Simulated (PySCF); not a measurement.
# SbSe⁻ (triplet): changing the method, part 3 of 4

PySCF 2.14.0; each run moves one setting of the base script, with the edits that it forces. Earlier steps stand in the parts before.

**5. Lda,vwn (UKS)**

Run 3 changes functional: none (Hartree–Fock) → lda,vwn; SCF type: UHF → UKS; step after the SCF: mp2 → analyze.

input.py reads:

```python
from pyscf import gto, dft

mol = gto.M(
    atom='Sb 0 0 0; Se 0 0 2.58',
    basis='x2c-svpall',
    charge=-1,
    spin=2,
    verbose=4,
)
mf = dft.UKS(mol, xc='lda,vwn')
mf = mf.sfx2c1e()
mf.kernel()
mf.analyze()
print('orbital energies (hartree):', [e[max(0, n-3):n+3].round(4) for e, n in zip(mf.mo_energy, mol.nelec)])
```

The run is started by

```bash
$ OMP_NUM_THREADS=1 python input.py
```

The program printed:

```text
[... 37 set-up lines left out, the same as in an earlier log ...]
XC functionals = lda,vwn
    P. A. M. Dirac.,  Math. Proc. Cambridge Philos. Soc. 26, 376 (1930)
    F. Bloch.,  Z. Phys. 57, 545 (1929)
    S. H. Vosko, L. Wilk, and M. Nusair.,  Can. J. Phys. 58, 1200 (1980)
[... 15 set-up lines left out, the same as in an earlier log ...]
init E= -8899.75965803112
[... the frontier-level lines of each cycle are left out ...]

cycle= 1 E= -8899.92121211073  delta_E= -0.162  |g|= 0.29  |ddm|= 1.52
cycle= 2 E= -8899.15616752941  delta_E= 0.765  |g|= 0.829  |ddm|= 1.87
cycle= 3 E= -8899.96353752664  delta_E= -0.807  |g|= 0.193  |ddm|=  1.7
cycle= 4 E= -8899.98902197675  delta_E= -0.0255  |g|= 0.039  |ddm|= 0.351
cycle= 5 E= -8899.98968319874  delta_E= -0.000661  |g|= 0.0245  |ddm|= 0.0851
cycle= 6 E= -8899.99018727091  delta_E= -0.000504  |g|= 0.00392  |ddm|= 0.0457
cycle= 7 E= -8899.99020425768  delta_E= -1.7e-05  |g|= 0.000654  |ddm|= 0.00891
cycle= 8 E= -8899.99020470943  delta_E= -4.52e-07  |g|= 0.000138  |ddm|= 0.00125
cycle= 9 E= -8899.99020471778  delta_E= -8.35e-09  |g|= 1.52e-05  |ddm|= 0.000247
cycle= 10 E= -8899.99020471789  delta_E= -1.02e-10  |g|= 7.42e-06  |ddm|= 2.2e-05
Extra cycle  E= -8899.99020471675  delta_E= 1.13e-09  |g|= 3.59e-05  |ddm|= 7.14e-05
converged SCF energy = -8899.99020471675  <S^2> = 2.0010415  2S+1 = 3.0006943
**** SCF Summaries ****
Total Energy =                       -8899.990204716754306
Nuclear Repulsion Energy =             355.656311525302385
One-electron Energy =               -13010.125412350822444
Two-electron Energy =                 3754.478896108766094
Two-electron Coulomb Energy =         4005.727242814887177
DFT Exchange-Correlation Energy =     -251.248346706121225
**** MO energy ****
                             alpha | beta                alpha | beta
MO #1   energy= -1109.81073656291  | -1109.80960191729  occ= 1 | 1
MO #2   energy= -457.867037166038  | -457.86597466817   occ= 1 | 1
MO #3   energy= -168.666693523413  | -168.666048501653  occ= 1 | 1
MO #4   energy= -151.647213295874  | -151.646652129673  occ= 1 | 1
MO #5   energy= -151.646895578516  | -151.645748796181  occ= 1 | 1
MO #6   energy= -151.646895578511  | -151.645748796176  occ= 1 | 1
MO #7   energy= -58.6469326550545  | -58.6463251723175  occ= 1 | 1
MO #8   energy= -51.6333090316088  | -51.6328375966336  occ= 1 | 1
MO #9   energy= -51.6315984458938  | -51.6304745478082  occ= 1 | 1
MO #10  energy= -51.6315984458704  | -51.6304745477848  occ= 1 | 1
MO #11  energy= -32.8369549598078  | -32.8358560112379  occ= 1 | 1
MO #12  energy= -27.2679873254733  | -27.2673088323879  occ= 1 | 1
MO #13  energy= -27.2669537419454  | -27.2654987563858  occ= 1 | 1
MO #14  energy= -27.2669537419211  | -27.2654987563617  occ= 1 | 1
MO #15  energy= -18.6750249683035  | -18.674263601927   occ= 1 | 1
MO #16  energy= -18.6746694215406  | -18.6737143982478  occ= 1 | 1
MO #17  energy= -18.6746694215091  | -18.6737143982163  occ= 1 | 1
MO #18  energy= -18.6739973142443  | -18.6725142856118  occ= 1 | 1
MO #19  energy= -18.6739967119274  | -18.6725136837555  occ= 1 | 1
MO #20  energy= -7.52343345939453  | -7.52204661375404  occ= 1 | 1
MO #21  energy= -5.33037794385848  | -5.3295572528138   occ= 1 | 1
MO #22  energy= -5.32406040094062  | -5.32206902955149  occ= 1 | 1
MO #23  energy= -5.32406040091636  | -5.32206902952718  occ= 1 | 1
MO #24  energy= -5.19349549521392  | -5.19098800483559  occ= 1 | 1
MO #25  energy= -3.48240433384663  | -3.48081839822237  occ= 1 | 1
MO #26  energy= -3.47946265858897  | -3.47600451562479  occ= 1 | 1
MO #27  energy= -3.47946265858146  | -3.47600451561702  occ= 1 | 1
MO #28  energy= -1.6850248796974   | -1.68355983718485  occ= 1 | 1
MO #29  energy= -1.68316827970738  | -1.68130929419972  occ= 1 | 1
MO #30  energy= -1.68316827969411  | -1.68130929418632  occ= 1 | 1
MO #31  energy= -1.67842611731573  | -1.67541036465852  occ= 1 | 1
MO #32  energy= -1.67841705819621  | -1.67540131883146  occ= 1 | 1
MO #33  energy= -0.982717342610917 | -0.979025425542384 occ= 1 | 1
MO #34  energy= -0.980810282180163 | -0.976310739021396 occ= 1 | 1
MO #35  energy= -0.98081028214893  | -0.976310738989869 occ= 1 | 1
MO #36  energy= -0.978628239627707 | -0.971661535383123 occ= 1 | 1
MO #37  energy= -0.978627395600237 | -0.971660761110464 occ= 1 | 1
MO #38  energy= -0.393816158783674 | -0.380868549339139 occ= 1 | 1
MO #39  energy= -0.252824247489699 | -0.227745628816902 occ= 1 | 1
MO #40  energy= -0.0468301147178254 | -0.0345130849738862 occ= 1 | 1
MO #41  energy= -0.0139575688218447 | 0.0052697120085097 occ= 1 | 1
MO #42  energy= -0.0139575688149484 | 0.00526971201651419 occ= 1 | 1
MO #43  energy= 0.0506321300781322 | 0.0795835830140734 occ= 1 | 0
MO #44  energy= 0.0506321300844624 | 0.0795835830186172 occ= 1 | 0
MO #45  energy= 0.140353421106305  | 0.154677164802111  occ= 0 | 0
MO #46  energy= 0.306157107940851  | 0.324546131872607  occ= 0 | 0
MO #47  energy= 0.458208634290113  | 0.478581731733473  occ= 0 | 0
MO #48  energy= 0.458208634304844  | 0.478581731748332  occ= 0 | 0
MO #49  energy= 0.473016426290684  | 0.487116739481221  occ= 0 | 0
MO #50  energy= 0.473017090829153  | 0.509927814040885  occ= 0 | 0
MO #51  energy= 0.475034375028811  | 0.509928430847305  occ= 0 | 0
MO #52  energy= 0.499623693964097  | 0.512227081432145  occ= 0 | 0
MO #53  energy= 0.62423020563155   | 0.647068353421104  occ= 0 | 0
MO #54  energy= 0.624230205632191  | 0.647068353422249  occ= 0 | 0
MO #55  energy= 0.687128995984804  | 0.702907639452857  occ= 0 | 0
MO #56  energy= 0.687129987651884  | 0.702907639466797  occ= 0 | 0
MO #57  energy= 0.691107587908312  | 0.70373163004974   occ= 0 | 0
MO #58  energy= 0.691107587922158  | 0.705845478463679  occ= 0 | 0
MO #59  energy= 0.693823215399917  | 0.705846438947817  occ= 0 | 0
MO #60  energy= 0.79115593576797   | 0.804136986194416  occ= 0 | 0
MO #61  energy= 0.812493147466929  | 0.828402989419414  occ= 0 | 0
MO #62  energy= 0.812493147484848  | 0.828402989437575  occ= 0 | 0
MO #63  energy= 1.06446562872314   | 1.07684358292972   occ= 0 | 0
MO #64  energy= 3.1810783521257    | 3.19275470238478   occ= 0 | 0
MO #65  energy= 3.18109725568937   | 3.19277286906134   occ= 0 | 0
MO #66  energy= 3.21780335490128   | 3.22521162159182   occ= 0 | 0
MO #67  energy= 3.21780335491298   | 3.22521162160268   occ= 0 | 0
MO #68  energy= 3.36564228469584   | 3.37176169658238   occ= 0 | 0

To work with the spin densities directly, `use mulliken_meta_spin()` only printing them here.

 ** Mulliken spin pop alpha/beta on meta-lowdin orthogonal AOs **
 ** Mulliken Spin Density (per AO)  **
spin_pop of  0 Sb 1s        0.00000
spin_pop of  0 Sb 2s       -0.00000
spin_pop of  0 Sb 3s       -0.00000
spin_pop of  0 Sb 4s       -0.00000
spin_pop of  0 Sb 5s        0.00093
spin_pop of  0 Sb 6s        0.00014
spin_pop of  0 Sb 2px       0.00000
spin_pop of  0 Sb 2py       0.00000
spin_pop of  0 Sb 2pz       0.00000
spin_pop of  0 Sb 3px       0.00000
spin_pop of  0 Sb 3py       0.00000
spin_pop of  0 Sb 3pz       0.00000
spin_pop of  0 Sb 4px      -0.00000
spin_pop of  0 Sb 4py      -0.00000
spin_pop of  0 Sb 4pz      -0.00000
spin_pop of  0 Sb 5px       0.71351
spin_pop of  0 Sb 5py       0.71351
spin_pop of  0 Sb 5pz       0.01760
spin_pop of  0 Sb 6px       0.00026
spin_pop of  0 Sb 6py       0.00026
spin_pop of  0 Sb 6pz      -0.00014
spin_pop of  0 Sb 3dxy     -0.00000
spin_pop of  0 Sb 3dyz     -0.00000
spin_pop of  0 Sb 3dz^2    -0.00000
spin_pop of  0 Sb 3dxz     -0.00000
spin_pop of  0 Sb 3dx2-y2   -0.00000
spin_pop of  0 Sb 4dxy     -0.00016
spin_pop of  0 Sb 4dyz     -0.00010
spin_pop of  0 Sb 4dz^2    -0.00011
spin_pop of  0 Sb 4dxz     -0.00010
spin_pop of  0 Sb 4dx2-y2   -0.00016
spin_pop of  0 Sb 5dxy      0.00016
spin_pop of  0 Sb 5dyz      0.00095
spin_pop of  0 Sb 5dz^2    -0.00015
spin_pop of  0 Sb 5dxz      0.00095
spin_pop of  0 Sb 5dx2-y2    0.00016
spin_pop of  1 Se 1s        0.00000
spin_pop of  1 Se 2s        0.00000
spin_pop of  1 Se 3s       -0.00000
spin_pop of  1 Se 4s        0.00098
spin_pop of  1 Se 5s        0.00024
spin_pop of  1 Se 2px       0.00000
spin_pop of  1 Se 2py       0.00000
spin_pop of  1 Se 2pz       0.00000
spin_pop of  1 Se 3px       0.00001
spin_pop of  1 Se 3py       0.00001
spin_pop of  1 Se 3pz      -0.00000
spin_pop of  1 Se 4px       0.28461
spin_pop of  1 Se 4py       0.28461
spin_pop of  1 Se 4pz      -0.01932
spin_pop of  1 Se 5px       0.00066
spin_pop of  1 Se 5py       0.00066
spin_pop of  1 Se 5pz       0.00011
spin_pop of  1 Se 3dxy     -0.00004
spin_pop of  1 Se 3dyz     -0.00003
spin_pop of  1 Se 3dz^2    -0.00002
spin_pop of  1 Se 3dxz     -0.00003
spin_pop of  1 Se 3dx2-y2   -0.00004
spin_pop of  1 Se 4dxy      0.00003
spin_pop of  1 Se 4dyz      0.00010
spin_pop of  1 Se 4dz^2    -0.00024
spin_pop of  1 Se 4dxz      0.00010
spin_pop of  1 Se 4dx2-y2    0.00003
spin_pop of  1 Se 5dxy      0.00001
spin_pop of  1 Se 5dyz      0.00002
spin_pop of  1 Se 5dz^2     0.00001
spin_pop of  1 Se 5dxz      0.00002
spin_pop of  1 Se 5dx2-y2    0.00001
 ** Mulliken Spin Density (per atom)  **
spin density of  0 Sb =      1.44751
spin density of  1 Se =      0.55249
 ** Mulliken pop alpha/beta on meta-lowdin orthogonal AOs **
 ** Mulliken pop       alpha | beta **
pop of  0 Sb 1s        1.00000 | 1.00000
pop of  0 Sb 2s        1.00000 | 1.00000
pop of  0 Sb 3s        1.00000 | 1.00000
pop of  0 Sb 4s        1.00000 | 1.00000
pop of  0 Sb 5s        0.96475 | 0.96382
pop of  0 Sb 6s        0.00331 | 0.00318
pop of  0 Sb 2px       1.00000 | 1.00000
pop of  0 Sb 2py       1.00000 | 1.00000
pop of  0 Sb 2pz       1.00000 | 1.00000
pop of  0 Sb 3px       0.99999 | 0.99999
pop of  0 Sb 3py       0.99999 | 0.99999
pop of  0 Sb 3pz       0.99999 | 0.99999
pop of  0 Sb 4px       0.99999 | 0.99999
pop of  0 Sb 4py       0.99999 | 0.99999
pop of  0 Sb 4pz       0.99997 | 0.99998
pop of  0 Sb 5px       0.99863 | 0.28512
pop of  0 Sb 5py       0.99863 | 0.28512
pop of  0 Sb 5pz       0.45631 | 0.43871
pop of  0 Sb 6px       0.00028 | 0.00002
pop of  0 Sb 6py       0.00028 | 0.00002
pop of  0 Sb 6pz       0.00164 | 0.00178
pop of  0 Sb 3dxy      1.00000 | 1.00000
pop of  0 Sb 3dyz      1.00000 | 1.00000
pop of  0 Sb 3dz^2     0.99999 | 0.99999
pop of  0 Sb 3dxz      1.00000 | 1.00000
pop of  0 Sb 3dx2-y2    1.00000 | 1.00000
pop of  0 Sb 4dxy      0.99968 | 0.99984
pop of  0 Sb 4dyz      0.99969 | 0.99979
pop of  0 Sb 4dz^2     0.99961 | 0.99971
pop of  0 Sb 4dxz      0.99969 | 0.99979
pop of  0 Sb 4dx2-y2    0.99968 | 0.99984
pop of  0 Sb 5dxy      0.00032 | 0.00016
pop of  0 Sb 5dyz      0.00263 | 0.00167
pop of  0 Sb 5dz^2     0.00141 | 0.00157
pop of  0 Sb 5dxz      0.00263 | 0.00167
pop of  0 Sb 5dx2-y2    0.00032 | 0.00016
pop of  1 Se 1s        1.00000 | 1.00000
pop of  1 Se 2s        1.00000 | 1.00000
pop of  1 Se 3s        0.99996 | 0.99996
pop of  1 Se 4s        0.96440 | 0.96342
pop of  1 Se 5s        0.00207 | 0.00183
pop of  1 Se 2px       1.00000 | 1.00000
pop of  1 Se 2py       1.00000 | 1.00000
pop of  1 Se 2pz       1.00000 | 1.00000
pop of  1 Se 3px       0.99997 | 0.99996
pop of  1 Se 3py       0.99997 | 0.99996
pop of  1 Se 3pz       0.99995 | 0.99995
pop of  1 Se 4px       0.99702 | 0.71241
pop of  1 Se 4py       0.99702 | 0.71241
pop of  1 Se 4pz       0.60438 | 0.62370
pop of  1 Se 5px       0.00104 | 0.00038
pop of  1 Se 5py       0.00104 | 0.00038
pop of  1 Se 5pz       0.00070 | 0.00059
pop of  1 Se 3dxy      0.99978 | 0.99982
pop of  1 Se 3dyz      0.99976 | 0.99978
pop of  1 Se 3dz^2     0.99974 | 0.99976
pop of  1 Se 3dxz      0.99976 | 0.99978
pop of  1 Se 3dx2-y2    0.99978 | 0.99982
pop of  1 Se 4dxy      0.00019 | 0.00016
pop of  1 Se 4dyz      0.00094 | 0.00085
pop of  1 Se 4dz^2     0.00178 | 0.00203
pop of  1 Se 4dxz      0.00094 | 0.00085
pop of  1 Se 4dx2-y2    0.00019 | 0.00016
pop of  1 Se 5dxy      0.00003 | 0.00003
pop of  1 Se 5dyz      0.00006 | 0.00004
pop of  1 Se 5dz^2     0.00005 | 0.00004
pop of  1 Se 5dxz      0.00006 | 0.00004
pop of  1 Se 5dx2-y2    0.00003 | 0.00003
In total            44.00000 | 42.00000
 ** Mulliken atomic charges   ( Nelec_alpha | Nelec_beta ) **
charge of  0Sb =     -0.41124  (    26.42938     24.98187 )
charge of  1Se =     -0.58876  (    17.57062     17.01813 )
Dipole moment(X, Y, Z, Debye): -0.00000,  0.00000, -6.64106
orbital energies (hartree): [array([-0.014 ,  0.0506,  0.0506,  0.1404,  0.3062,  0.4582]), array([-0.0345,  0.0053,  0.0053,  0.0796,  0.0796,  0.1547])]
```

Run time: 5 s. Hardware: 1 thread of Arm Neoverse V1, shared host.

Result: E(SCF) = -8899.990205 Eh, 10 cycles, ⟨S²⟩ = 2.001.

[end of part 3 of 4]
